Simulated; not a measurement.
# CdAs2C (II-IV-V2 ordering on wurtzite lattice): Wannier inputs, tried as typed, part 2 of 2

Aim: run 3 Wannier inputs for CdAs2C (II-IV-V2 ordering on wurtzite lattice) as typed, and read from each log whether it ends well.

Plane waves, PAW; the settings change from run to run, as each input shows.

## (4) Input 3

Contents of input.yaml:

```yaml
crystal:
  lattice:
    - [3.0347229467, 0.0, 0.0]
    - [-1.5173614734, 2.6281471653, 0.0]
    - [0.0, 0.0, 9.2479045142]
  atoms:
    - { symbol: Cd, position: [0.3333333333, 0.6666666667, 0.0836718612] }
    - { symbol: C, position: [0.6666666667, 0.3333333333, 0.517518598] }
    - { symbol: As, position: [0.3333333333, 0.6666666667, 0.4176920638] }
    - { symbol: As, position: [0.6666666667, 0.3333333333, 0.731117477] }
kpoints:
  mp_grid: { grid: [9, 9, 2] }
  band_path:
    path:
      - [[0.0, 0.0, 0.0], [0.5, 3.383246080265e-17, -1.069833949146e-33], [0.3333333333333, 0.3333333333333, -1.14425085583e-33], [0.0, 0.0, 0.0], [6.628802455555e-51, -4.505715138265e-51, 0.5], [0.5, 3.383246080265e-17, 0.5], [0.3333333333333, 0.3333333333333, 0.5], [6.628802455555e-51, -4.505715138265e-51, 0.5]]
      - [[0.5, 3.383246080265e-17, 0.5], [0.5, 3.383246080265e-17, -1.069833949146e-33]]
      - [[0.3333333333333, 0.3333333333333, 0.5], [0.3333333333333, 0.3333333333333, -1.14425085583e-33]]
    npoints: 10
hamiltonian:
  xc: pbe
scf:
  occupations: { method: fermi_dirac, width: 0.02 }
  n_extra_bands: 6
output:
  forces: false
  stress: false
  eigenvalues: true
  wannier:
    kmesh: [4, 4, 4]
    projections: [{ species: C, l: p, shell: 2 }, { species: As, l: p, shell: 4 }]
    minimise: true
    write_hr: true
    conv_tol: 1.0e-08
    max_iter: 1000
  write_density: true
  write_potential: true
  elf: true
  volumetric_format: npy
```

On the command line:

```bash
dft run input.yaml --threads 4 --pin off --max-ram 3686MiB --backend cpu --events-out ev --progress --plain --runs-dir out
```

Log:

```text
Warning: RAYON_NUM_THREADS=4 ignored (pool sized by the plan → 4); use --threads N
scf.n_extra_bands = 6 over 27 filled bands (N_el = 54.0): the run solves 33 bands
Engine: dft, aarch64-unknown-linux-gnu
Pseudopotentials: kind: paw
Pseudopotential: Cd, paw, valence charge 20, recommended cutoff 420 eV (normal), Cd.paw
Pseudopotential: C, paw, valence charge 4, recommended cutoff 420 eV (normal), C.paw
Pseudopotential: As, paw, valence charge 15, recommended cutoff 420 eV (normal), As.paw
Functional definition: PBE
  parameter kappa = 0.804
  parameter beta = 0.06672455060314922
  exchange = pbe_x(kappa = kappa, mu = beta*pi^2/3)
  correlation = pbe_c(beta = beta)
Crystal: 4 atoms, lattice volume = 73.758 Å³
Basis set: ecut = 420 eV, 1423 PW (Γ)
Bands: 33, of which v1, the nominal top of the filled ones, is band 27 counted from 1 (26 counted from 0)
Symmetry: 6 space group operations
Space group: P3m1 (ITA 156), of the structure as read, at distance tolerance 4.2e-5 Å
k-points: 24 of 162 (time reversal used)
Non-local potential: Cd, projectors of the file, l = 0: 3, l = 1: 2, l = 2: 2, l = 3: 1
Non-local potential: C, projectors of the file, l = 0: 2, l = 1: 2, l = 2: 1
Non-local potential: As, projectors of the file, l = 0: 2, l = 1: 2, l = 2: 3, l = 3: 1
PAW form: soft (Blöchl's): semilocal exchange-correlation on the pseudo side does not see the compensation charge
PAW one-centre angular grid: Cd, 590 points (default); XC on 64 Gauss nodes
PAW one-centre angular grid: C, 110 points (default); XC on 64 Gauss nodes
PAW one-centre angular grid: As, 590 points (default); XC on 64 Gauss nodes
Initial density: superposition of atomic densities (neutral atoms: chi_scale 0, normalization atom), corrected by the library's trained network
Initial wavefunctions: pseudopotential atomic-orbital guess
Functional: x = pbe(κ = 0.804, μ = 0.2195149727645171), c = pbe(β = 0.06672455060314922)
SCF iter   1: F=—  HF=-18215.749255 eV  |F-HF|=—  |Δ(HF+E_count)|=         —  Δρ=3.28e-3  dr2=3.43e-2  ethr=1.77e-3  ⟨swp⟩=6.0  Hψ=3045  notcnv=0
preconditioner: auto → Kerker (q_TF=auto, 2.590 Å⁻¹)  [metal: Δε(μ)=0.025 eV  Ē_g=11.079 eV  σ=0.020 eV  W_gap=0.30  n_scr=24 (ndim 8)  ℏωp=22.0 eV  f_vac=0.005  D(μ)=1.89/eV (n_scr^D=6)]
SCF iter   2: F=—  HF=-18215.747563 eV  |F-HF|=—  |Δ(HF+E_count)|=   1.69e-3  Δρ=2.11e-3  dr2=1.88e-2  ethr=6.35e-5  ⟨swp⟩=1.8  Hψ=1025  notcnv=0  defer=34
SCF iter   3: F=—  HF=-18215.744773 eV  |F-HF|=—  |Δ(HF+E_count)|=   2.79e-3  Δρ=7.21e-4  dr2=2.47e-3  ethr=3.49e-5  ⟨swp⟩=2.1  Hψ=920  notcnv=0  defer=37
SCF iter   4: F=—  HF=-18215.744360 eV  |F-HF|=—  |Δ(HF+E_count)|=   4.13e-4  Δρ=4.86e-4  dr2=7.76e-4  ethr=4.58e-6  ⟨swp⟩=2.0  Hψ=1408  notcnv=0  defer=37
SCF iter   5: F=—  HF=-18215.744249 eV  |F-HF|=—  |Δ(HF+E_count)|=   1.10e-4  Δρ=1.65e-4  dr2=8.90e-5  ethr=1.44e-6  ⟨swp⟩=1.9  Hψ=797  notcnv=0  defer=37
SCF iter   6: F=—  HF=-18215.744252 eV  |F-HF|=—  |Δ(HF+E_count)|=   3.00e-6  Δρ=6.78e-5  dr2=1.08e-5  ethr=1.65e-7  ⟨swp⟩=1.9  Hψ=824  notcnv=0  defer=37
SCF iter   7: F=—  HF=-18215.744252 eV  |F-HF|=—  |Δ(HF+E_count)|=   3.02e-7  Δρ=3.33e-5  dr2=2.30e-6  ethr=2.00e-8  ⟨swp⟩=2.0  Hψ=1301  notcnv=0  defer=37
SCF iter   8: F=—  HF=-18215.744252 eV  |F-HF|=—  |Δ(HF+E_count)|=   5.18e-7  Δρ=1.58e-5  dr2=4.67e-7  ethr=4.26e-9  ⟨swp⟩=2.0  Hψ=1273  notcnv=0  defer=37
SCF iter   9: F=-18215.744252 eV  HF=-18215.744252 eV  |F-HF|=5.00e-8  |Δ(HF+E_count)|=   4.60e-8  Δρ=7.91e-6  dr2=7.24e-8  ethr=1.85e-10  ⟨swp⟩=7.3  Hψ=2456  notcnv=0
SCF 1 converged in 9 iterations: F = -18215.744252 eV  dr2 = 7.24e-8
NSCF: frozen V_eff on 93 k-points
NSCF: frozen V_eff on 16 k-points
the Wannier pass solved 16 of the 64 points of its mesh, and has the states at the others by symmetry: states obtained by the crystal's operations at points that were solved too leave a residual of 3.09e-13 eV (read by the count's bands and the next), within 1.11e-5 eV
NSCF: frozen V_eff on 16 k-points
the Wannier pass solved 16 of the 64 points of its mesh, and has the states at the others by symmetry: states obtained by the crystal's operations at points that were solved too leave a residual of 3.06e-13 eV (read by the count's bands and the next), within 1.11e-5 eV
SCF converged after 9 iterations
Free energy (F): -18215.744252 eV
Harris-Foulkes:  -18215.744252 eV  (|F-HF|=5.00e-8)
Internal energy: -18215.741874 eV  (E = F + TS)
E sigma→0 (E₀):  -18215.743063 eV
Entropy (-TS):   -0.002377 eV (-0.594 meV/atom)
Fermi energy:    11.528276 eV
--- Per-component energies (eV) ---
  E_band       = -891.997973
  E_kinetic    = 798.756408
  E_local      = -6756.932668  (includes V_loc(G=0)·N_el)
  E_nonlocal   = -1281.037717
  E_hartree    = 3434.034484
  E_xc         = -383.321892
  E_vxc        = -439.820174  (∫ρ·V_xc dr)
  E_paw        = -7851.639597  (= ΣΔE_a)
  E_vpaw       = -81.048201  (= ΣTr[D̂ρ^β])
  E_aug_tail   = 0.000036  (compensation charges beyond the density's cutoff)
  E_ewald      = -6175.600928
  E_smearing   = -0.002377  (= −TS)
  E_closure    = 0.000000  (closes the sum)
  Σ components = -18215.744252   (vs F -18215.744252, Δ=0.00e0)
--- Band table (eV; the first three rows and the last of 24) ---
  k-point 0: bands = ["-91.1596", "-52.2371", "-52.1755", "-52.1755", "-25.3935", "-25.3935", "-25.2694", "-25.2694", "-25.2557", "-24.7282", "-24.7282", "-24.7228", "-24.6960", "-24.6960", "-6.2310", "-2.0023", "2.2773", "2.7827", "2.7827", "2.8324", "3.3038", "3.3038", "6.1127", "7.4330", "9.3104", "9.3104", "13.4839", "14.7001", "15.5337", "15.5337", "15.5520", "16.7740", "16.7740"]
  k-point 1: bands = ["-91.1596", "-52.2371", "-52.1755", "-52.1755", "-25.3935", "-25.3935", "-25.2694", "-25.2694", "-25.2557", "-24.7282", "-24.7282", "-24.7228", "-24.6960", "-24.6960", "-6.2303", "-2.0165", "2.2985", "2.7827", "2.7827", "3.1169", "3.3038", "3.3038", "4.9677", "9.2364", "9.3105", "9.3105", "11.5135", "14.6122", "15.5295", "15.5295", "16.7800", "16.7800", "16.9323"]
  k-point 2: bands = ["-91.1592", "-52.2366", "-52.1803", "-52.1768", "-25.3941", "-25.3894", "-25.2714", "-25.2699", "-25.2531", "-24.7287", "-24.7248", "-24.7207", "-24.6974", "-24.6963", "-5.9983", "-1.7817", "2.3683", "2.7384", "2.8808", "3.0563", "3.2098", "3.2875", "6.3002", "7.6052", "8.0679", "8.9437", "13.3386", "14.4817", "15.1909", "15.4349", "15.8419", "16.3237", "16.8306"]
  k-point 23: bands = ["-91.1562", "-52.2324", "-52.2044", "-52.2044", "-25.3821", "-25.3716", "-25.2815", "-25.2811", "-25.2318", "-24.7131", "-24.7130", "-24.7050", "-24.7046", "-24.7046", "-1.5721", "-0.3842", "2.1038", "2.8221", "2.8309", "2.9698", "2.9759", "3.1311", "3.6306", "7.2980", "7.4381", "8.2136", "9.3949", "13.0144", "13.0583", "13.4061", "14.0892", "16.0836", "17.7154"]
Wannier search: line search 1 of at most 1000: gauge-dependent spread (as the search counts it) 4.6610788 Å², largest recent change 2.5e0 Å² and fall left 5.1e-2 Å² against conv_tol 1.0e-8 Å², 0 stops escaped
Wannier search: line search 100 of at most 1000: gauge-dependent spread (as the search counts it) 4.4672700 Å², largest recent change 2.2e-6 Å² and fall left 1.3e-7 Å² against conv_tol 1.0e-8 Å², 1 stop escaped
WARN: <dir> 42 periodic images of 42 elements of H(R) lie 4.88e-4 to 1.95e-3 Å beyond their element's nearest image, near the 9.77e-4 Å window within which an element is shared among its images; whether they share it moves the interpolated H(k) by 5.3e-1 eV (Frobenius norm, root mean square over the Brillouin zone); at the model's own mesh points H(k) does not change
```

Wall time 6.5 s (4 threads of Arm Neoverse V1, shared host); peak memory 0.43 GiB.

wannier.win names the bands that the functions span: combinations of 15-34 (counted from 1; 27 are filled by count, though the bands overlap). Combinations are drawn from entangled bands, so such a model needn't follow any one band.

The head of wannier.spreads.toml:

```toml
omega_i_ang2 = 23.05101320666737
omega_d_ang2 = 0.3719644314226157
omega_od_ang2 = 4.0952963844136825
omega_total_ang2 = 27.518274022503668
least_projectability = 0.4103719717375934
b_vectors_match_mmn = true
n_iter = 148
converged = true
rejected_fitted_steps = 2
```

The functions (centres in Å, on-site energies from the highest level of the last filled band):

```csv
n,x,y,z,spread (Å²),on-site (eV),nearest atoms,distance (Å)
1,1.517,0.869,5.415,3.156,-9.264,C2,0.63
2,1.423,0.890,4.698,2.077,-6.974,C2,0.13
3,1.611,0.890,4.698,2.077,-6.974,C2,0.13
4,0.000,1.742,3.088,3.884,-6.256,As3,0.77
5,0.000,1.621,3.851,2.969,-6.160,As3,0.13
6,0.000,1.930,3.852,2.922,-6.273,As3,0.18
7,1.517,0.867,7.535,6.117,-5.539,As4,0.77
8,1.510,0.880,6.729,2.158,-2.873,As4,0.03
9,1.525,0.880,6.729,2.158,-2.873,As4,0.03
```

Along the path each interpolated band stays within 2.00, 1.60, 1.96, 1.82, 0.89, 1.85, 1.22, 0.81, 0.76 eV of the nearest computed level, from the lowest band up.

Misses of an eV or more mean that the model does not follow those bands.

## (5) How the runs ended

The summary covers parts 1 to 2.

```tsv
input	settings	ended	result	time
1	PBE, 14 functions, 6×6×2	converged	spread 28.68 Å²	8 s
2	PBE, 14 functions, 6×6×2, window -14.17 to 17.69 eV	converged	spread 15.70 Å²	10 s
3	PBE, 9 functions, 4×4×4	converged	spread 27.52 Å²	6.5 s
```

3 converged. Over the sound inputs the mean spread of a function spans 1.12 to 3.06 Å². These numbers test the settings; they aren't properties of the solid.
